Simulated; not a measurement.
**Palladium, beta-Sn type under RPBE: ground state and equation of state**

The plan for palladium in the beta-Sn type structure: relax it, solve it on a dense k-mesh, then scale the cell to 7 volumes from 88 to 112 % of the relaxed one and try a fit of the equation of state. The start is ferromagnetic. The k-meshes are 13×13×9 for the relaxation; 20×20×19 for the dense run; 14×14×13 for the volumes.

Program: an electronic-structure code. Level of theory: DFT RPBE, plane waves (420 eV) with PAW, scalar-relativistic; the PAW data stem from PBE, with regenerated cores. These are calculated values, not measurements.

## 1. Starting point

The structure is tetragonal, space group I4_1/amd (No. 141). Conventional cell: a = 4.837 Å, b = 4.837 Å, c = 2.641 Å, α = 90.00°, β = 90.00°, γ = 90.00°. Pd (site symmetry -4m2) is surrounded by 6 Pd at 2.51 to 2.64 Å.

Structure file:

```xyz
2
Lattice="-2.4186 2.4186 1.3206 2.4186 -2.4186 1.3206 2.4186 2.4186 -1.3206" Properties=species:S:1:pos:R:3 pbc="T T T"
Pd    0.0000    0.0000    0.0000
Pd    0.0000    2.4186    0.6603
```

The atoms start with moments of +0.5 ×2 μB.

## 2. Geometry optimisation

input.yaml

```yaml
crystal:
  lattice:
    - [-2.4185932053, 2.4185932053, 1.3205518901]
    - [2.4185932053, -2.4185932053, 1.3205518901]
    - [2.4185932053, 2.4185932053, -1.3205518901]
  atoms:
    - { symbol: Pd, position: [0.0, 0.0, 0.0], spin: 0.5 }
    - { symbol: Pd, position: [0.75, 0.25, 0.5], spin: 0.5 }
hamiltonian:
  xc: rpbe
  pseudopotentials:
    kind: paw
    paw:
      Pd: "pseudopotentials/Pd.paw"
basis:
  ecutwfc: 420
  fft_grid_basis: typed
kpoints:
  mp_grid: { grid: [13, 13, 9], shift: [0, 0, 0] }
magnetization:
  spin_polarized: true
scf:
  occupations: { method: fermi_dirac, width: 0.05 }
relax:
  max_steps: 60
  f_tol: 0.01
  cell: {}
```

The run is started by

```
dft run input.yaml --threads 2 --pin off --max-ram 5120MiB --backend cpu --events-out ev --progress --plain --runs-dir out
```

Standard output:

```text
Warning: crystal.symmetry: narrowed to the stabiliser of the k-point mesh — unitary ops 16 → 4; excluded 12 operations that carry a point of the 13×13×9 mesh (shift [0, 0, 0]) off the mesh (the run samples exactly the mesh kpoints.mp_grid names, as under crystal.symmetry.detect: false, and its converged state has the mesh's symmetry, not the crystal's; ε∞, the Born charges and the force constants of a linear response (`dielectric:` by the response, `phonons.method: dfpt`) are averaged over those of the crystal's operations that the state keeps within a tolerance, where `mesh_tensors`, `unaveraged_element` or `gamma_mean_max_change_ev_ang2` stands beside them; a row that `dielectric.field_direction` solves alone is averaged likewise, with nothing beside; a Γ-centred mesh of equal divisions is mapped onto itself by every operation and keeps the whole group, as does a half-shifted one under kpoints.further_shifts: images)
Warning: RAYON_NUM_THREADS=2 ignored (pool sized by the plan → 2); use --threads N
Engine: dft, aarch64-unknown-linux-gnu
Pseudopotentials: kind: paw
Pseudopotential: Pd, paw, valence charge 18, recommended cutoff 420 eV (normal), <dir>
Functional definition: RPBE
  parameter kappa = 0.804
  parameter beta = 0.06672455060314922
  exchange = rpbe_x(kappa = kappa, mu = beta*pi^2/3)
  correlation = pbe_c(beta = beta)
Crystal: 2 atoms, lattice volume = 30.899 Å³
Basis set: ecut = 420 eV, 601 PW (Γ), exchange–correlation on 50×50×50 points (8 copies of the dense FFT grid, shifted against one another)
Bands: 23, of which v1, the nominal top of the filled ones, is band 18 counted from 1 (17 counted from 0)
Symmetry: 4 space group operations
k-points: 413 of 1521
Non-local potential: Pd, projectors of the file, l = 0: 2, l = 1: 2, l = 2: 2, l = 3: 1
PAW form: soft (Blöchl's): semilocal exchange-correlation on the pseudo side does not see the compensation charge
PAW frozen core: Pd, regenerated for the run's functional, and the local potential with it (the file was generated under x = pbe(κ = 0.804, μ = 0.2195149727645171), c = pbe(β = 0.06672455060314922))
PAW one-centre angular grid: Pd, 590 points (default); XC on 64 Gauss nodes
Initial density: superposition of atomic densities (chi_scale 0.1, normalization cell)
Starting moments: Σ|m| = 1 μB on 2 of 2 sites
Initial wavefunctions: pseudopotential atomic-orbital guess
Functional: x = rpbe, c = pbe(β = 0.06672455060314922)
SCF iter   1: F=—  HF=-13961.738347 eV  |F-HF|=—  |Δ(HF+E_count)|=         —  Δρ=8.71e-2 (↑8.71e-2 ↓5.50e-2)  dr2=5.96e0  dr2_m=1.28e-1  M=0.404 μB ∫|m|=0.406 μB  β_m=0.30  ethr=3.10e-3  ⟨swp⟩=5.3  Hψ=78787  notcnv=0
preconditioner: auto → Kerker (q_TF=auto, 2.799 Å⁻¹)  [metal: Δε(μ)=0.004 eV  Ē_g=9.981 eV  σ=0.050 eV  W_gap=0.02  n_scr=16 (ndim 8)  ℏωp=29.9 eV  f_vac=0.000  D(μ)=2.31/eV (n_scr^D=20)]
spin=Collinear: Kerker preconditioning applied to the charge; magnetization (m = ρ↑ − ρ↓) channel mixes plain (no charge-response kernel on spin).
SCF iter   2: F=—  HF=-13960.753796 eV  |F-HF|=—  |Δ(HF+E_count)|=   9.85e-1  Δρ=5.47e-2 (↑5.47e-2 ↓3.21e-2)  dr2=2.08e0  dr2_m=8.59e-2  M=0.319 μB ∫|m|=0.332 μB  β_m=0.30  ethr=3.10e-3  ⟨swp⟩=2.8  Hψ=38600  notcnv=0  defer=201
SCF iter   3: F=—  HF=-13960.262583 eV  |F-HF|=—  |Δ(HF+E_count)|=   4.91e-1  Δρ=2.24e-2 (↑1.74e-2 ↓2.24e-2)  dr2=1.06e-1  dr2_m=5.89e-2  M=0.249 μB ∫|m|=0.267 μB  β_m=0.30  ethr=3.10e-3  ⟨swp⟩=2.1  Hψ=31117  notcnv=0  defer=201
SCF iter   4: F=—  HF=-13960.274216 eV  |F-HF|=—  |Δ(HF+E_count)|=   1.16e-2  Δρ=1.22e-2 (↑1.22e-2 ↓1.16e-2)  dr2=5.11e-3  dr2_m=3.83e-2  M=0.206 μB ∫|m|=0.226 μB  β_m=0.30  ethr=2.95e-4  ⟨swp⟩=2.0  Hψ=42648  notcnv=0  defer=262
SCF iter   5: F=—  HF=-13960.280781 eV  |F-HF|=—  |Δ(HF+E_count)|=   6.57e-3  Δρ=9.77e-3 (↑9.64e-3 ↓9.77e-3)  dr2=2.19e-3  dr2_m=2.53e-2  M=0.172 μB ∫|m|=0.191 μB  β_m=0.30  ethr=1.42e-5  ⟨swp⟩=1.5  Hψ=22627  notcnv=0  defer=262
SCF iter   6: F=—  HF=-13960.285578 eV  |F-HF|=—  |Δ(HF+E_count)|=   4.80e-3  Δρ=7.80e-3 (↑7.80e-3 ↓7.59e-3)  dr2=7.12e-5  dr2_m=1.67e-2  M=0.144 μB ∫|m|=0.162 μB  β_m=0.30  ethr=6.09e-6  ⟨swp⟩=2.1  Hψ=29959  notcnv=0  defer=262
SCF iter   7: F=—  HF=-13960.287855 eV  |F-HF|=—  |Δ(HF+E_count)|=   2.28e-3  Δρ=6.35e-3 (↑6.35e-3 ↓6.26e-3)  dr2=2.95e-5  dr2_m=1.12e-2  M=0.121 μB ∫|m|=0.137 μB  β_m=0.30  ethr=1.98e-7  ⟨swp⟩=2.0  Hψ=25981  notcnv=0  defer=262
SCF iter   8: F=—  HF=-13960.289371 eV  |F-HF|=—  |Δ(HF+E_count)|=   1.52e-3  Δρ=5.18e-3 (↑5.18e-3 ↓5.18e-3)  dr2=8.36e-7  dr2_m=7.61e-3  M=0.101 μB ∫|m|=0.117 μB  β_m=0.30  ethr=8.20e-8  ⟨swp⟩=2.1  Hψ=32288  notcnv=0  defer=262
Mixer restart at iter 8: flushing history
spin-set hold released at iteration 8 (site moments contracting): the magnetisation degrees of freedom join the quasi-Newton model from the next iteration; the mixer history was flushed
SCF iter   9: F=—  HF=-13960.290408 eV  |F-HF|=—  |Δ(HF+E_count)|=   1.04e-3  Δρ=4.29e-3 (↑4.27e-3 ↓4.29e-3)  dr2=9.39e-7  dr2_m=5.19e-3  M=0.085 μB ∫|m|=0.099 μB  β_m=0.46  ethr=2.32e-9  ⟨swp⟩=3.1  Hψ=39374  notcnv=0  defer=262
SCF iter  10: F=—  HF=-13960.292522 eV  |F-HF|=—  |Δ(HF+E_count)|=   2.11e-3  Δρ=1.40e-3 (↑1.40e-3 ↓1.36e-3)  dr2=3.67e-7  dr2_m=5.39e-4  M=0.029 μB ∫|m|=0.036 μB  β_m=0.81  ethr=2.32e-9  ⟨swp⟩=3.2  Hψ=43950  notcnv=0  defer=262
SCF iter  11: F=—  HF=-13960.292814 eV  |F-HF|=—  |Δ(HF+E_count)|=   2.92e-4  Δρ=1.17e-4 (↑1.04e-4 ↓1.17e-4)  dr2=3.45e-8  dr2_m=3.43e-6  M=0.002 μB ∫|m|=0.004 μB  β_m=0.90  ethr=1.02e-9  ⟨swp⟩=3.1  Hψ=42853  notcnv=0  defer=262
SCF iter  12: F=—  HF=-13960.292820 eV  |F-HF|=—  |Δ(HF+E_count)|=   5.75e-6  Δρ=1.38e-5 (↑1.38e-5 ↓6.34e-6)  dr2=5.14e-8  dr2_m=1.56e-8  M=0.000 μB ∫|m|=0.000 μB  β_m=0.86  ethr=9.58e-11  ⟨swp⟩=4.5  Hψ=64830  notcnv=0
SCF iter  13: F=—  HF=-13960.292820 eV  |F-HF|=—  |Δ(HF+E_count)|=   2.54e-8  Δρ=4.06e-6 (↑2.54e-6 ↓4.06e-6)  dr2=5.33e-9  dr2_m=1.55e-9  M=0.000 μB ∫|m|=0.000 μB  β_m=0.86  ethr=9.58e-11  ⟨swp⟩=3.4  Hψ=53249  notcnv=0
SCF iter  14: F=—  HF=-13960.292820 eV  |F-HF|=—  |Δ(HF+E_count)|=   3.15e-9  Δρ=9.47e-7 (↑7.47e-7 ↓9.47e-7)  dr2=4.80e-11  dr2_m=1.87e-10  M=0.000 μB ∫|m|=0.000 μB  β_m=0.93  ethr=1.48e-11  ⟨swp⟩=2.6  Hψ=42035  notcnv=0
SCF iter  15: F=-13960.292820 eV  HF=-13960.292820 eV  |F-HF|=1.64e-11  |Δ(HF+E_count)|=  5.33e-10  Δρ=1.56e-7 (↑1.52e-7 ↓1.56e-7)  dr2=2.08e-12  dr2_m=5.80e-12  M=0.000 μB ∫|m|=0.000 μB  ethr=1.00e-12  ⟨swp⟩=2.0  Hψ=36525  notcnv=0
WARN: the starting moments were not kept: the SCF closed with an absolute magnetisation of 4.8e-6 μB, where they sum to 1 μB in size (2 sites). That is at most 0.1 of that sum. Measured as dr2_m measures the in/out step, that magnetisation stands 4.1e-12 eV from none, at or under the dr2_threshold of 1.0e-7 eV: it is no larger than a step whose dr2_m would equal this threshold. The system may hold no moment; this SCF shows only that its start led to no more than that. To try another start: raise the starting moments (crystal.atoms[].spin, magnetization.per_species, magnetization.initial_magnetization, or on a non-collinear deck that types none of these the spinor_matrix: blocks that start its atoms; where the total moment is fixed, keep their sum and leave initial_magnetization as it is; typed ones take the place of any that the run laid by itself, positive ones on a crystal's lanthanoids without a Hubbard term where scf.initial_density.shell_occupations: [] is typed) or, if the notice of its spin-set hold's release reads "site moments contracting" or "site moments show no strong build", lengthen the hold (scf.mixing.spin_hold: { on: { confirm: 4 } }). Each may lead to a state that holds a moment. A second SCF, from the converged charge density, with the starting moments and any scf.initial_density.shell_occupations laid on it anew, would have followed, and was not run: the deck does not ask for one (magnetization.retry_lost_moments is false, the default). To let it run, set magnetization.retry_lost_moments: true and run the deck again, where that key's refused combinations let it; where memory then withholds it, that run's warning says so.
SCF 1 converged in 15 iterations: F = -13960.292820 eV  dr2 = 2.08e-12
relax step   1: F+E_penalty+E_count = -13960.29282006 eV  Δ(F+E_penalty+E_count) = +0.000e0 eV  max|allowed force component| = 2.938e-4 eV/Å  Δτ_max = 0.0000 Å  P = +20.128 GPa  Ω = 30.899 Å³  (15 SCF iters, dr2 threshold 1.00e-7 eV, accepted)
[... from here on, the SCF cycles and remarks between the steps are left out, and one step in 2 is shown ...]
relax step   2: F+E_penalty+E_count = -13960.50982061 eV  Δ(F+E_penalty+E_count) = -2.170e-1 eV  max|allowed force component| = 8.205e-4 eV/Å  Δτ_max = 0.0000 Å  P = -1.781 GPa  Ω = 35.435 Å³  energy of the carried Pulay correction = -2.474e-3 eV  (9 SCF iters, dr2 threshold 2.00e-7 eV, accepted)
relax step   4: F+E_penalty+E_count = -13960.51532911 eV  Δ(F+E_penalty+E_count) = -7.815e-4 eV  max|allowed force component| = 1.280e-3 eV/Å  Δτ_max = 0.0005 Å  P = -0.265 GPa  Ω = 34.952 Å³  energy of the carried Pulay correction = -2.231e-3 eV  (7 SCF iters, dr2 threshold 2.00e-7 eV, accepted)
relax step   6: F+E_penalty+E_count = -13960.57028866 eV  Δ(F+E_penalty+E_count) = -4.216e-2 eV  max|allowed force component| = 3.835e-3 eV/Å  Δτ_max = 0.0069 Å  P = -1.059 GPa  Ω = 34.481 Å³  energy of the carried Pulay correction = -1.988e-3 eV  (9 SCF iters, dr2 threshold 2.00e-7 eV, accepted)
relax step   8: F+E_penalty+E_count = -13960.68404377 eV  Δ(F+E_penalty+E_count) = -5.788e-2 eV  max|allowed force component| = 6.009e-3 eV/Å  Δτ_max = 0.0060 Å  P = -0.750 GPa  Ω = 32.888 Å³  energy of the carried Pulay correction = -1.136e-3 eV  (9 SCF iters, dr2 threshold 2.00e-7 eV, accepted)
relax step  10: F+E_penalty+E_count = -13960.70846834 eV  Δ(F+E_penalty+E_count) = -5.228e-4 eV  max|allowed force component| = 2.043e-2 eV/Å  Δτ_max = 0.0017 Å  P = -0.287 GPa  Ω = 32.130 Å³  energy of the carried Pulay correction = -7.143e-4 eV  (9 SCF iters, dr2 threshold 2.00e-7 eV, accepted)
relax step  12: F+E_penalty+E_count = -13960.71313760 eV  Δ(F+E_penalty+E_count) = -2.008e-3 eV  max|allowed force component| = 1.439e-2 eV/Å  Δτ_max = 0.0032 Å  P = -0.352 GPa  Ω = 32.353 Å³  energy of the carried Pulay correction = -8.405e-4 eV  (9 SCF iters, dr2 threshold 2.00e-7 eV, accepted)
relax step  14: F+E_penalty+E_count = -13960.71904170 eV  Δ(F+E_penalty+E_count) = +1.939e-3 eV  max|allowed force component| = 5.365e-2 eV/Å  Δτ_max = 0.0106 Å  P = -0.208 GPa  Ω = 32.549 Å³  energy of the carried Pulay correction = -9.565e-4 eV  (11 SCF iters, dr2 threshold 2.00e-7 eV, rejected (line search))
relax step  16: F+E_penalty+E_count = -13960.72256911 eV  Δ(F+E_penalty+E_count) = -7.795e-5 eV  max|allowed force component| = 6.788e-3 eV/Å  Δτ_max = 0.0005 Å  P = -0.040 GPa  Ω = 32.551 Å³  energy of the carried Pulay correction = -9.557e-4 eV  (9 SCF iters, dr2 threshold 2.00e-7 eV, accepted)
relax step  18: F+E_penalty+E_count = -13960.72258684 eV  Δ(F+E_penalty+E_count) = -1.773e-5 eV  max|allowed force component| = 5.640e-4 eV/Å  Δτ_max = 0.0003 Å  P = -0.017 GPa  Ω = 32.548 Å³  energy of the carried Pulay correction = -9.541e-4 eV  (7 SCF iters, accepted)
relax step  20: F+E_penalty+E_count = -13960.79437790 eV  Δ(F+E_penalty+E_count) = -7.179e-2 eV  max|allowed force component| = 4.059e-3 eV/Å  Δτ_max = 0.0000 Å  P = +3.873 GPa  Ω = 32.546 Å³  stress off target by 8.31e0 GPa  SCF on the basis re-selected at this cell (its energy is not comparable with the rows above)  (8 SCF iters)
relax step  22: F+E_penalty+E_count = -13960.87460318 eV  Δ(F+E_penalty+E_count) = -4.260e-2 eV  max|allowed force component| = 6.173e-3 eV/Å  Δτ_max = 0.0033 Å  P = +1.694 GPa  Ω = 32.717 Å³  energy of the carried Pulay correction = -2.351e-4 eV  (8 SCF iters, dr2 threshold 2.00e-7 eV, accepted)
relax step  24: F+E_penalty+E_count = -13960.88577556 eV  Δ(F+E_penalty+E_count) = -5.850e-3 eV  max|allowed force component| = 9.105e-4 eV/Å  Δτ_max = 0.0025 Å  P = +0.229 GPa  Ω = 33.029 Å³  energy of the carried Pulay correction = -4.481e-4 eV  (9 SCF iters, dr2 threshold 2.00e-7 eV, accepted)
relax step  26: F+E_penalty+E_count = -13960.88584722 eV  Δ(F+E_penalty+E_count) = -3.391e-5 eV  max|allowed force component| = 4.282e-4 eV/Å  Δτ_max = 0.0004 Å  P = +0.001 GPa  Ω = 33.087 Å³  energy of the carried Pulay correction = -4.824e-4 eV  (8 SCF iters, dr2 threshold 9.06e-8 eV, accepted)
relax step  28: F+E_penalty+E_count = -13960.88617312 eV  Δ(F+E_penalty+E_count) = -1.327e-5 eV  max|allowed force component| = 1.725e-4 eV/Å  Δτ_max = 0.0001 Å  P = +0.006 GPa  Ω = 33.097 Å³  energy of the carried Pulay correction = -4.480e-6 eV  (7 SCF iters, dr2 threshold 5.42e-8 eV, accepted)
relax step  29: F+E_penalty+E_count = -13960.88617601 eV  Δ(F+E_penalty+E_count) = -2.885e-6 eV  max|allowed force component| = 1.792e-4 eV/Å  Δτ_max = 0.0000 Å  P = +0.005 GPa  Ω = 33.097 Å³  stress off target by 1.35e-2 GPa  SCF on the basis re-selected at this cell (its energy is not comparable with the rows above)  (4 SCF iters)
[... 1 line left out ...]
SCF converged after 4 iterations
Magnetization: -0.0000 μB (18.0000 up, 18.0000 down)
Absolute magnetization: 0.0000 μB (∫|ρ↑−ρ↓|, with the PAW one-centre terms)
Spin contamination: 0.0000 ħ² per cell (⟨S²⟩ above its minimum at these occupations)
Per-site moments (μB) at R_I (Å): [(-5.5311799173262445e-6, 1.1207408361922757), (-5.531179917140729e-6, 1.1207408361922757)]
Free energy (F): -13960.886176 eV
Harris-Foulkes:  -13960.886176 eV  (|F-HF|=1.09e-11)
Internal energy: -13960.857220 eV  (E = F + TS)
E sigma→0 (E₀):  -13960.871698 eV
Entropy (-TS):   -0.028956 eV (-14.478 meV/atom)
Fermi energy:    17.114689 eV
--- Per-component energies (eV) ---
  E_band       = -360.325120
  E_kinetic    = 1026.147785
  E_local      = -3901.779746  (includes V_loc(G=0)·N_el)
  E_nonlocal   = 433.205800
  E_hartree    = 1580.995363
  E_xc         = -336.615005
  E_vxc        = -421.479342  (∫ρ·V_xc dr)
  E_paw        = -7516.119461  (= ΣΔE_a)
  E_vpaw       = -658.410823  (= ΣTr[D̂ρ^β])
  E_aug_tail   = 0.000434  (compensation charges beyond the density's cutoff)
  E_ewald      = -5246.474706
  E_core_change = -0.217683  (= ΣΔE_core)
  E_smearing   = -0.028956  (= −TS)
  E_closure    = -0.000000  (closes the sum)
  Σ components = -13960.886176   (vs F -13960.886176, Δ=0.00e0)
--- Forces (eV/Å), atoms counted from 1 ---
  atom   1  Pd     0.00017918    -0.00017918    -0.00000000
  atom   2  Pd    -0.00017918     0.00017918     0.00000000
  max |Σ_I F_I| component: 0.00e0 eV/Å
--- Stress (GPa, compression-positive) ---
        0.008169      -0.005323       0.002113
       -0.005323       0.008169       0.002113
        0.002113       0.002113      -0.000950
  P = ⅓ Tr σ = 0.0051 GPa (0.051 kbar)
--- Relaxed structure (26 steps of the walk, 24 accepted, 3 SCFs on fresh bases) ---
  F+E_penalty+E_count = -13960.88617601 eV   max|allowed force component| = 1.792e-4 eV/Å   (the final SCF, on the basis selected at the relaxed cell)
  cell:  # Å, volume = 33.0967 Å³
    - [-2.9414356069132457, 3.3478671159884255, 1.3277264849225816]
    - [3.3478671159884255, -2.9414356069132457, 1.3277264849225816]
    - [1.8924419834438724, 1.8924419834438724, -0.5833464316748314]
  atoms:
    - { symbol: Pd, position: [0.007973893875561328, -0.007973893875561328, 0.0] }
    - { symbol: Pd, position: [0.7420261061244386, 0.25797389387556136, 0.4999999999999999] }
```

Run time: 7.4 min. Hardware: 2 threads of Arm Neoverse V2, shared host; peak memory 0.64 GiB.

Step by step:

```
step  energy change (meV/atom)  largest force (eV/Å)  pressure (GPa)  volume (Å³/atom)  accepted
   1                      0.00                0.0003           20.13            15.449       yes
   2                   -108.50                0.0008           -1.78            17.718       yes
   3                   -110.86                0.0005           -0.42            17.503       yes
   4                   -111.25                0.0013           -0.26            17.476       yes
   5                   -117.65                0.0007            1.41            17.146       yes
   6                   -138.73                0.0038           -1.06            17.241       yes
   7                   -166.67                0.0018           -0.72            16.860       yes
   8                   -195.61                0.0060           -0.75            16.444       yes
   9                   -207.56                0.0263            0.76            15.929       yes
  10                   -207.82                0.0204           -0.29            16.065       yes
  11                   -209.15                0.0208            0.00            16.150       yes
  12                   -210.16                0.0144           -0.35            16.176       yes
  13                   -214.08                0.0141           -0.10            16.227       yes
  14                   -213.11                0.0536           -0.21            16.274        no
  15                   -214.84                0.0082            0.10            16.257       yes
  16                   -214.87                0.0068           -0.04            16.276       yes
  17                   -214.86                0.0223            0.01            16.277        no
  18                   -214.88                0.0006           -0.02            16.274       yes
  19                   -214.89                0.0008            0.00            16.273       yes
  20                   -250.78                0.0041            3.87            16.273       yes
  21                   -269.59                0.0120            2.06            16.404       yes
  22                   -290.89                0.0062            1.69            16.358       yes
  23                   -293.55                0.0121           -1.34            16.705       yes
  24                   -296.48                0.0009            0.23            16.515       yes
  25                   -296.50                0.0027           -0.08            16.555       yes
  26                   -296.51                0.0004            0.00            16.543       yes
  27                   -296.67                0.0004            0.05            16.543       yes
  28                   -296.68                0.0002            0.01            16.548       yes
  29                   -296.68                0.0002            0.01            16.548       yes
```

Steps that repeat a cell are solved on a basis chosen anew, so their changes of energy are no gain of the relaxation.

Changes in the cell that was computed:

|  | before | after | change |
| --- | --- | --- | --- |
| a (Å) | 3.666 | 4.650 | +26.8 % |
| b (Å) | 3.666 | 4.650 | +26.8 % |
| c (Å) | 3.666 | 2.739 | -25.3 % |
| α (°) | 97.45 | 90.02 | -7.6 % |
| β (°) | 97.45 | 90.02 | -7.6 % |
| γ (°) | 137.78 | 146.03 | +6.0 % |
| volume (Å³/atom) | 15.449 | 16.548 | +7.1 % |
| shortest distance (Å) | 2.507 | 2.717 | +8.4 % |
| space group (spins left aside) | I4_1/amd | Cmcm | changed |

[end of part 1 of 3]
